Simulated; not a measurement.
# Si₂H₅F₃ (built from SMILES F[SiH](F)F.[SiH4]): search for a transition state

Is there a first-order saddle for this four-centre ligand exchange, which should form Si1–Si7, H2–H6 and break Si1–H2, H6–Si7, and which two structures does it connect?

Method: PBE0-D4, def2-SVP first, then def2-TZVP; program: unnamed code, Gaussian basis.

152 further runs of the same task are left out: 152 set aside as unsound or not needed. Runs told in other sessions of the task aren't counted.

**1. The starting structure**

The guess: 10 atoms, charge 0, spin multiplicity 1.

Atoms are counted from 1 here; the program's logs count them from 0.

Bond lengths: Si1–F3 1.595 Å, Si1–F4 1.596 Å, Si1–F5 1.601 Å, Si1–Si7 2.487 Å, Si7–H8 1.444 Å, Si7–H9 1.494 Å, Si7–H10 1.444 Å. Angles: F3–Si1–F4 100.8°, F3–Si1–F5 101.3°, F3–Si1–Si7 99.4°, F4–Si1–F5 99.4°, F4–Si1–Si7 93.8°, F5–Si1–Si7 152.9°, Si1–Si7–H8 96.4°, Si1–Si7–H9 105.6°, Si1–Si7–H10 96.3°, H8–Si7–H9 104.8°, H8–Si7–H10 143.0°, H9–Si7–H10 104.9°.

As a file:

```csv
atom,x (Å),y (Å),z (Å)
Si1,-0.91530,0.20530,-0.75140
H2,0.59530,1.02560,-0.54310
F3,-0.87080,-1.09250,-1.67690
F4,-2.15520,-0.14170,0.19240
F5,-1.61890,1.26170,-1.72800
H6,1.72530,1.16100,0.02980
Si7,0.77490,-0.45090,0.95030
H8,0.56750,0.67880,1.82580
H9,0.18160,-1.61340,1.67820
H10,1.71560,-1.03380,0.02290
```

Distances that are to change: Si1–Si7 2.49 Å, H2–H6 1.27 Å, Si1–H2 1.73 Å, H6–Si7 2.09 Å.

**2. Relaxing the guess with the reacting distances held**

The input, hold/in.yaml:

```yaml
crystal:
  periodic: [false, false, false]
  atoms:
    - {symbol: Si, position_ang: [-0.915300, 0.205300, -0.751400]}
    - {symbol: H, position_ang: [0.595300, 1.025600, -0.543100]}
    - {symbol: F, position_ang: [-0.870800, -1.092500, -1.676900]}
    - {symbol: F, position_ang: [-2.155200, -0.141700, 0.192400]}
    - {symbol: F, position_ang: [-1.618900, 1.261700, -1.728000]}
    - {symbol: H, position_ang: [1.725300, 1.161000, 0.029800]}
    - {symbol: Si, position_ang: [0.774900, -0.450900, 0.950300]}
    - {symbol: H, position_ang: [0.567500, 0.678800, 1.825800]}
    - {symbol: H, position_ang: [0.181600, -1.613400, 1.678200]}
    - {symbol: H, position_ang: [1.715600, -1.033800, 0.022900]}
basis:
  gaussian: {orbitals: def2-SVP}
hamiltonian: {xc: pbe0, dispersion: d4}
relax: {f_tol: 0.04, max_steps: 150, escape_saddle: false, constraints: [{distance: [0, 6]}, {distance: [1, 5]}, {distance: [0, 1]}, {distance: [5, 6]}]}
```

On the command line:

```console
dft run in.yaml --threads 8 --pin off --events-out ev --progress --plain --max-ram 19148MiB
```

After this run come: A starting Hessian; Saddle search in the small basis; Saddle search in triple zeta; Checking the order of the point; Relaxing after a step of 0.30 Å one way along the mode; Relaxing after a step of 0.30 Å the other way along the mode.

Q: Predict the outcome of this session. Wanted: imaginary mode; barrier from the start side; barrier from the end side; energy of the step; pairs that change; zero-point energy at the saddle.

The runs gave:

```
                       quantity                                                       value
                 imaginary mode                                                  1197i cm⁻¹
    barrier from the start side                                               69.3 kcal/mol
      barrier from the end side                                               63.7 kcal/mol
             energy of the step                                               +5.5 kcal/mol
              pairs that change  Si1–Si7 formed, H2–H6 formed, Si1–H2 broken, H6–Si7 broken
zero-point energy at the saddle                                                    1.312 eV
```

**Reading.** One imaginary mode, 1197i cm⁻¹, makes this a first-order saddle. It joins the planned start and end. At PBE0-D4/def2-TZVP the electronic barrier is 69.3 kcal/mol, about 117 kT at 298 K, and the step runs 5.5 kcal/mol uphill. With so stiff a mode tunnelling counts: Wigner's rough correction is a factor of 2.4 at 298 K. A step off the saddle overshot and began above it in energy, so the link to its end is likely but not proven. The ends are the nearest minima, not always the lowest complexes.

Cost: 160 of the runs behind this (inputs of 2 to 10 atoms) took 0.1 s to 3.3 min of wall time each (median 1.9 s), on 8 threads of Arm Neoverse N1. For example: PBE0-D4/def2-SVP (5 runs, 10 atoms), 0.9 to 46 s each; PBE0-D4/def2-TZVPP (7 runs, 2 to 10 atoms), 0.1 to 2.7 s each; PBE0-D4/def2-TZVP relaxation (4 runs, 2 to 8 atoms), 0.15 to 10 s each; PBE0-D4/def2-TZVP vibrational analysis (7 runs, 2 to 10 atoms), 0.25 s to 1.7 min each; PBE0-D4/def2-TZVP (2 runs, 10 atoms), 2.1 to 3.3 min each. This isn't a like-for-like benchmark. The hosts were shared, and the program was a development build.
